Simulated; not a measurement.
# Y2P: one candidate structure, part 3 of 3

Where does Y2P go from the start given, anatase type (I4_1/amd, No. 141)?

DFT PBE, scalar-relativistic, plane waves, PAW. The steps go on from the part before.

## 4. Relaxing cell and atoms

File input.yaml:

```yaml
crystal:
  lattice:
    - [-2.7589131354, 2.7589131354, 5.4976097446]
    - [2.7589131354, -2.7589131354, 5.4976097446]
    - [2.7589131354, 2.7589131354, -5.4976097446]
  atoms:
    - { symbol: "Y", position: [0.2486919057, 0.2486919057, 0.0] }
    - { symbol: "Y", position: [0.9986919057, 0.4986919057, 0.5] }
    - { symbol: "Y", position: [0.5013080943, 0.0013080943, 0.5] }
    - { symbol: "Y", position: [0.7513080943, 0.7513080943, 0.0] }
    - { symbol: P, position: [0.0, 0.0, 0.0] }
    - { symbol: P, position: [0.75, 0.25, 0.5] }
basis:
  ecutwfc: 420
kpoints:
  mp_grid: { grid: [10, 10, 10] }
hamiltonian:
  xc: pbe
scf:
  occupations: { method: gaussian, width: 0.1 }
output:
  forces: true
  stress: true
  eigenvalues: true
relax:
  adjacent_minimum: "off"
  f_tol: 0.01
  max_steps: 80
  cell: { stress_tol: 0.05 }
```

On the command line:

```bash
dft run input.yaml --threads 1 --pin off --max-ram 2560MiB --backend cpu --events-out ev --progress --plain --runs-dir out
```

The log of the run:

```text
Warning: RAYON_NUM_THREADS=1 ignored (pool sized by the plan → 1); use --threads N
Engine: dft, aarch64-unknown-linux-gnu
Pseudopotentials: kind: paw
Pseudopotential: Y, paw, valence charge 11, recommended cutoff 420 eV (normal), Y.paw
Pseudopotential: P, paw, valence charge 5, recommended cutoff 420 eV (normal), P.paw
Functional definition: PBE
  parameter kappa = 0.804
  parameter beta = 0.06672455060314922
  exchange = pbe_x(kappa = kappa, mu = beta*pi^2/3)
  correlation = pbe_c(beta = beta)
Crystal: 6 atoms, lattice volume = 167.382 Å³
Basis set: ecut = 420 eV, 3243 PW (Γ), exchange–correlation on 96×96×96 points (8 copies of the dense FFT grid, shifted against one another)
Bands: 33, of which v1, the nominal top of the filled ones, is band 27 counted from 1 (26 counted from 0)
Symmetry: 16 space group operations
Space group: I41/amd (ITA 141), of the structure as read, at distance tolerance 5.5e-5 Å
k-points: 102 of 1000
Non-local potential: Y, projectors of the file, l = 0: 3, l = 1: 2, l = 2: 2, l = 3: 1
Non-local potential: P, projectors of the file, l = 0: 2, l = 1: 2, l = 2: 2
PAW form: soft (Blöchl's): semilocal exchange-correlation on the pseudo side does not see the compensation charge
PAW one-centre angular grid: Y, 590 points (default); XC on 64 Gauss nodes
PAW one-centre angular grid: P, 110 points (default); XC on 64 Gauss nodes
Initial density: superposition of atomic densities (neutral atoms: chi_scale 0, normalization atom), corrected by the library's trained network
Initial wavefunctions: pseudopotential atomic-orbital guess
Functional: x = pbe(κ = 0.804, μ = 0.2195149727645171), c = pbe(β = 0.06672455060314922)
SCF iter   1: F=—  HF=-16912.166576 eV  |F-HF|=—  |Δ(HF+E_count)|=         —  Δρ=2.60e-3  dr2=1.85e-2  ethr=1.77e-3  ⟨swp⟩=7.7  Hψ=16178  notcnv=0
preconditioner: auto → Kerker (q_TF=auto, 2.259 Å⁻¹)  [metal: Δε(μ)=0.000 eV  Ē_g=4.848 eV  σ=0.100 eV  W_gap=0.00  n_scr=30 (ndim 8)  ℏωp=13.5 eV  f_vac=0.000  D(μ)=4.62/eV (n_scr^D=30)]
SCF iter   2: F=—  HF=-16912.163501 eV  |F-HF|=—  |Δ(HF+E_count)|=   3.08e-3  Δρ=1.74e-3  dr2=9.74e-3  ethr=3.43e-5  ⟨swp⟩=2.2  Hψ=5308  notcnv=0  defer=4
SCF iter   3: F=—  HF=-16912.161947 eV  |F-HF|=—  |Δ(HF+E_count)|=   1.55e-3  Δρ=3.44e-4  dr2=4.86e-4  ethr=1.80e-5  ⟨swp⟩=2.0  Hψ=3745  notcnv=0  defer=4
SCF iter   4: F=—  HF=-16912.161802 eV  |F-HF|=—  |Δ(HF+E_count)|=   1.45e-4  Δρ=1.22e-4  dr2=3.17e-5  ethr=9.01e-7  ⟨swp⟩=2.0  Hψ=4268  notcnv=0  defer=4
SCF iter   5: F=—  HF=-16912.161864 eV  |F-HF|=—  |Δ(HF+E_count)|=   6.20e-5  Δρ=3.03e-5  dr2=2.06e-6  ethr=5.86e-8  ⟨swp⟩=2.0  Hψ=4304  notcnv=0  defer=4
SCF iter   6: F=—  HF=-16912.161864 eV  |F-HF|=—  |Δ(HF+E_count)|=   7.87e-8  Δρ=6.97e-6  dr2=1.15e-7  ethr=3.82e-9  ⟨swp⟩=2.0  Hψ=4498  notcnv=0  defer=4
SCF iter   7: F=-16912.161864 eV  HF=-16912.161864 eV  |F-HF|=1.04e-9  |Δ(HF+E_count)|=   6.75e-9  Δρ=1.65e-6  dr2=4.96e-9  ethr=1.85e-10  ⟨swp⟩=9.7  Hψ=13593  notcnv=0
SCF 1 converged in 7 iterations: F = -16912.161864 eV  dr2 = 4.96e-9
relax step   1: F+E_penalty+E_count = -16912.16186436 eV  Δ(F+E_penalty+E_count) = +0.000e0 eV  max|allowed force component| = 4.821e-3 eV/Å  Δτ_max = 0.0000 Å  P = +0.070 GPa  Ω = 167.382 Å³  (7 SCF iters, dr2 threshold 1.00e-7 eV, accepted)
Crystal: 6 atoms, lattice volume = 167.785 Å³
Initial density: handed on by an earlier stage of this run
Initial wavefunctions: those handed on with the density
iter 1 solved again at ethr=2.85e-8 eV; its pass at ethr=3.10e-3 eV (dr2=1.54e-5 eV) is discarded
SCF iter   1: F=—  HF=-16912.161843 eV  |F-HF|=—  |Δ(HF+E_count)|=         —  Δρ=7.62e-5  dr2=1.26e-5  ethr=2.85e-8  ⟨swp⟩=3.0  Hψ=20047  notcnv=0
preconditioner: auto → Kerker (q_TF=auto, 2.259 Å⁻¹)  [metal: Δε(μ)=0.010 eV  Ē_g=4.851 eV  σ=0.100 eV  W_gap=0.06  n_scr=30 (ndim 8)  ℏωp=13.4 eV  f_vac=0.000  D(μ)=4.64/eV (n_scr^D=30)]
SCF iter   2: F=—  HF=-16912.161842 eV  |F-HF|=—  |Δ(HF+E_count)|=   1.03e-6  Δρ=4.77e-5  dr2=5.47e-6  ethr=2.33e-8  ⟨swp⟩=1.0  Hψ=3373  notcnv=0
SCF iter   3: F=—  HF=-16912.161841 eV  |F-HF|=—  |Δ(HF+E_count)|=   4.86e-7  Δρ=8.96e-6  dr2=3.46e-7  ethr=1.01e-8  ⟨swp⟩=2.4  Hψ=4196  notcnv=0
SCF iter   4: F=—  HF=-16912.161841 eV  |F-HF|=—  |Δ(HF+E_count)|=   4.64e-8  Δρ=3.06e-6  dr2=2.13e-8  ethr=3.94e-11  ⟨swp⟩=4.8  Hψ=15944  notcnv=0
SCF iter   5: F=-16912.161841 eV  HF=-16912.161841 eV  |F-HF|=5.09e-11  |Δ(HF+E_count)|=   2.43e-9  Δρ=5.20e-7  dr2=5.83e-10  ethr=3.94e-11  ⟨swp⟩=5.0  Hψ=10553  notcnv=0
SCF 2 converged in 5 iterations: F = -16912.161841 eV  dr2 = 5.83e-10
relax step   2: F+E_penalty+E_count = -16912.16184107 eV  Δ(F+E_penalty+E_count) = +2.330e-5 eV  max|allowed force component| = 1.200e-3 eV/Å  Δτ_max = 0.0011 Å  P = -0.075 GPa  Ω = 167.785 Å³  energy of the carried Pulay correction = -1.649e-5 eV  (5 SCF iters, dr2 threshold 2.13e-8 eV, rejected (line search))
Crystal: 6 atoms, lattice volume = 167.568 Å³
iter 1 solved again at ethr=6.25e-9 eV; its pass at ethr=3.10e-3 eV (dr2=3.38e-6 eV) is discarded
SCF iter   1: F=—  HF=-16912.161898 eV  |F-HF|=—  |Δ(HF+E_count)|=         —  Δρ=4.45e-5  dr2=2.60e-6  ethr=6.25e-9  ⟨swp⟩=3.1  Hψ=19901  notcnv=0
preconditioner: auto → Kerker (q_TF=auto, 2.259 Å⁻¹)  [metal: Δε(μ)=0.011 eV  Ē_g=4.854 eV  σ=0.100 eV  W_gap=0.06  n_scr=30 (ndim 8)  ℏωp=13.5 eV  f_vac=0.000  D(μ)=4.63/eV (n_scr^D=30)]
SCF iter   2: F=—  HF=-16912.161898 eV  |F-HF|=—  |Δ(HF+E_count)|=   2.33e-8  Δρ=2.73e-5  dr2=1.17e-6  ethr=4.81e-9  ⟨swp⟩=1.0  Hψ=3367  notcnv=0
SCF iter   3: F=—  HF=-16912.161898 eV  |F-HF|=—  |Δ(HF+E_count)|=   7.26e-8  Δρ=4.53e-6  dr2=6.88e-8  ethr=2.17e-9  ⟨swp⟩=2.2  Hψ=3979  notcnv=0
SCF iter   4: F=—  HF=-16912.161898 eV  |F-HF|=—  |Δ(HF+E_count)|=   5.12e-9  Δρ=1.48e-6  dr2=4.49e-9  ethr=1.27e-10  ⟨swp⟩=2.2  Hψ=4578  notcnv=0
SCF iter   5: F=—  HF=-16912.161898 eV  |F-HF|=—  |Δ(HF+E_count)|=  5.71e-10  Δρ=2.50e-7  dr2=1.64e-10  ethr=8.32e-12  ⟨swp⟩=2.3  Hψ=5040  notcnv=0
SCF iter   6: F=-16912.161898 eV  HF=-16912.161898 eV  |F-HF|=3.64e-12  |Δ(HF+E_count)|=  1.82e-11  Δρ=8.09e-8  dr2=1.35e-11  ethr=1.00e-12  ⟨swp⟩=5.9  Hψ=13135  notcnv=0
SCF 3 converged in 6 iterations: F = -16912.161898 eV  dr2 = 1.35e-11
relax step   3: F+E_penalty+E_count = -16912.16189800 eV  Δ(F+E_penalty+E_count) = -3.364e-5 eV  max|allowed force component| = 3.516e-5 eV/Å  Δτ_max = 0.0003 Å  P = -0.001 GPa  Ω = 167.568 Å³  energy of the carried Pulay correction = -7.622e-6 eV  (6 SCF iters, accepted)
Initial wavefunctions: pseudopotential atomic-orbital guess (no wavefunctions were taken with the density)
iter 1 solved again at ethr=5.83e-8 eV; its pass at ethr=3.10e-3 eV (dr2=3.15e-5 eV) is discarded
SCF iter   1: F=—  HF=-16912.161841 eV  |F-HF|=—  |Δ(HF+E_count)|=         —  Δρ=4.72e-6  dr2=8.50e-10  ethr=5.83e-8  ⟨swp⟩=4.7  Hψ=26766  notcnv=0
eigensolver tolerance schedule: the retry pair's looser diagonalisation over-reported the residual by 37048.28 of it (diagonalisation noise at 2.30 of the residual, at the tolerance the schedule requests for it); recorded, not acted on — ethr = c·dr2/N_el stays at c = 1.0e-1
SCF iter   2: F=—  HF=-16912.161906 eV  |F-HF|=—  |Δ(HF+E_count)|=   6.47e-5  Δρ=2.39e-6  dr2=2.15e-10  ethr=1.57e-12  ⟨swp⟩=4.1  Hψ=9376  notcnv=0
SCF iter   3: F=-16912.161906 eV  HF=-16912.161906 eV  |F-HF|=1.49e-10  |Δ(HF+E_count)|=   5.81e-8  Δρ=1.33e-7  dr2=2.58e-12  ethr=1.00e-12  ⟨swp⟩=8.4  Hψ=12555  notcnv=0
SCF 4 converged in 3 iterations: F = -16912.161906 eV  dr2 = 2.58e-12
relax step   4: F+E_penalty+E_count = -16912.16190598 eV  Δ(F+E_penalty+E_count) = -7.971e-6 eV  max|allowed force component| = 3.567e-5 eV/Å  Δτ_max = 0.0000 Å  P = -0.001 GPa  Ω = 167.568 Å³  stress off target by 4.01e-3 GPa  SCF on the basis re-selected at this cell (its energy is not comparable with the rows above)  (3 SCF iters)
basis re-selected at this cell: Δ(F+E_penalty+E_count) = -7.971e-6 eV, ΔP = +0.000 GPa vs the last step (what re-selecting the basis moved, of the pressure what is left beyond the Pulay correction that the steps carried, after the strain that the cell walked since its last selection, with what the two solves' SCF thresholds leave and, on support functions, any second-order correction that the steps lacked; it is no measure of the basis error at this ecutwfc). This SCF's stress stands 4.01e-3 GPa from its target on what of the cell is left free (relax.cell.stress_tol is 5.00e-2 GPa) and its largest allowed force component is 3.57e-5 eV/Å (relax.f_tol is 1.00e-2 eV/Å): within both
SCF converged after 3 iterations
Free energy (F): -16912.161906 eV
Harris-Foulkes:  -16912.161906 eV  (|F-HF|=1.49e-10)
Internal energy: -16912.138780 eV  (E = F + TS)
E sigma→0 (E₀):  -16912.150343 eV
Entropy (-TS):   -0.023126 eV (-3.854 meV/atom)
Fermi energy:    8.942089 eV
--- Per-component energies (eV) ---
  E_band       = -485.922267
  E_kinetic    = 1361.512158
  E_local      = -2732.639227  (includes V_loc(G=0)·N_el)
  E_nonlocal   = 266.523256
  E_hartree    = 883.138296
  E_xc         = -817.944044
  E_vxc        = -919.901509  (∫ρ·V_xc dr)
  E_paw        = -12440.019171  (= ΣΔE_a)
  E_vpaw       = -227.693519  (= ΣTr[D̂ρ^β])
  E_aug_tail   = 0.000018  (compensation charges beyond the density's cutoff)
  E_ewald      = -3432.710065
  E_smearing   = -0.023126  (= −TS)
  E_closure    = 0.000000  (closes the sum)
  Σ components = -16912.161906   (vs F -16912.161906, Δ=0.00e0)
--- Forces (eV/Å), atoms counted from 1 ---
  atom   1  Y      0.00000000    -0.00000000    -0.00003567
  atom   2  Y     -0.00000000    -0.00000000    -0.00003567
  atom   3  Y     -0.00000000     0.00000000     0.00003567
  atom   4  Y      0.00000000     0.00000000     0.00003567
  atom   5  P      0.00000000     0.00000000     0.00000000
  atom   6  P      0.00000000     0.00000000     0.00000000
  max |Σ_I F_I| component: 9.97e-18 eV/Å
--- Stress (GPa, compression-positive) ---
       -0.004010       0.000000       0.000000
        0.000000      -0.004010      -0.000000
       -0.000000       0.000000       0.003813
  P = ⅓ Tr σ = -0.0014 GPa (-0.014 kbar)
--- Band table (eV; the first three rows and the last of 102) ---
  k-point 0: bands = ["-33.8193", "-33.7882", "-33.7881", "-33.7878", "-13.9566", "-13.8865", "-13.8865", "-13.8852", "-13.8852", "-13.8100", "-13.8097", "-13.8083", "-13.8083", "-13.7041", "-13.7041", "-13.6981", "-1.7610", "-1.1008", "5.7660", "6.5216", "6.5216", "6.6547", "6.7238", "6.7238", "6.8239", "8.0746", "8.3185", "9.9297", "9.9297", "10.1738", "10.7183", "10.8501", "10.8501"]
  k-point 1: bands = ["-33.8178", "-33.7889", "-33.7888", "-33.7878", "-13.9491", "-13.9049", "-13.9046", "-13.8732", "-13.8720", "-13.8250", "-13.8039", "-13.7972", "-13.7908", "-13.7207", "-13.7047", "-13.7031", "-1.6842", "-1.0484", "5.6619", "6.1429", "6.3648", "6.3686", "6.5973", "6.9448", "7.0307", "8.1983", "8.4175", "9.9158", "10.0007", "10.1402", "10.2861", "10.6716", "10.8371"]
  k-point 2: bands = ["-33.8136", "-33.7908", "-33.7907", "-33.7881", "-13.9418", "-13.9400", "-13.9276", "-13.8555", "-13.8387", "-13.8380", "-13.7911", "-13.7907", "-13.7667", "-13.7507", "-13.7182", "-13.7064", "-1.4716", "-0.9108", "5.3636", "5.5745", "5.9940", "6.0045", "6.3655", "6.8550", "7.4287", "8.4528", "8.7144", "9.7529", "9.8197", "10.0182", "10.2408", "10.4712", "10.8830"]
  k-point 101: bands = ["-33.8036", "-33.8036", "-33.7881", "-33.7881", "-13.9635", "-13.9635", "-13.8417", "-13.8417", "-13.8105", "-13.8105", "-13.7977", "-13.7977", "-13.7574", "-13.7574", "-13.7519", "-13.7519", "-1.4091", "-1.4091", "5.7757", "5.7757", "6.3684", "6.3684", "7.6492", "7.6492", "7.6805", "7.6805", "8.0522", "8.0522", "8.9216", "8.9216", "11.2152", "11.2152", "11.3976"]
--- Relaxed structure (3 steps of the walk, 2 accepted, 1 SCFs on fresh bases) ---
  F+E_penalty+E_count = -16912.16190598 eV   max|allowed force component| = 3.567e-5 eV/Å   (the final SCF, on the basis selected at the relaxed cell)
  cell:  # Å, volume = 167.5681 Å³
    - [-2.759673940125914, 2.759673940125914, 5.50067378035296]
    - [2.759673940125914, -2.759673940125914, 5.50067378035296]
    - [2.759673940125914, 2.759673940125914, -5.50067378035296]
  atoms:
    - { symbol: Y, position: [0.2486686451643353, 0.2486686451643353, -1.487889246571176e-35] }
    - { symbol: Y, position: [0.9986686451643352, 0.4986686451643352, 0.5] }
    - { symbol: Y, position: [0.5013313548356647, 0.0013313548356647437, 0.5] }
    - { symbol: Y, position: [0.7513313548356646, 0.7513313548356646, 2.030888157191867e-35] }
    - { symbol: P, position: [1.090743126158178e-36, -6.817144538488612e-37, 4.090286723093168e-37] }
    - { symbol: P, position: [0.75, 0.25000000000000006, 0.5] }
```

Wall time 2.6 min (1 thread of Arm Neoverse V1, shared host); peak memory 0.71 GiB.

The steps of the relaxation:

| step | E - E(step 1) (eV/cell) | largest force component (eV/Å) | pressure (GPa) | volume (Å³) |
| --- | --- | --- | --- | --- |
| 1 | 0.0000 | 0.0048 | 0.07 | 167.38 |
| 2 | 0.0000 | 0.0012 | -0.08 | 167.78 |
| 3 | 0.0000 | 0.0000 | 0.00 | 167.57 |
| 4 | 0.0000 | 0.0000 | 0.00 | 167.57 |

Step 1 is the start. Step 4 repeats the geometry before it on a plane-wave basis chosen anew for that cell, so its energy need not be comparable with the rows above. Step 2 was tried and not accepted.

Lengths and angles in the start's conventional setting:

|  | before | after | change |
| --- | --- | --- | --- |
| a (Å) | 5.518 | 5.519 | 0.0 % |
| b (Å) | 5.518 | 5.519 | 0.0 % |
| c (Å) | 10.995 | 11.001 | +0.1 % |
| volume (Å³/atom) | 27.90 | 27.93 | +0.1 % |
| shortest distance (Å) | 2.734 | 2.736 | 0.0 % |
| space group (0.01 Å) | I4_1/amd | I4_1/amd | same |

The run keeps the 16 symmetry operations of the start, so it could not have lowered the symmetry.

## 5. Results

The summary covers parts 1 to 3. Changes of volume or cell count from the first structure of part 1.

Formation energies count from the elements, computed with the same settings in runs not shown here.

```
                          quantity                                                                       value
               cell (conventional)  a = 5.519 Å, b = 5.519 Å, c = 11.001 Å, α = 90.00°, β = 90.00°, γ = 90.00°
                       space group                                                          I4_1/amd (No. 141)
                            volume                                                               27.93 Å³/atom
                   gap on the mesh                                                                none (metal)
formation energy from the elements                                                              -1.021 eV/atom
```

**Reading.** The space group stayed I4_1/amd, and from the first guess the volume went from 24.61 to 27.93 Å³/atom. With -1.02 eV/atom it lies under the elements, which doesn't yet make it stable against other compounds of them.
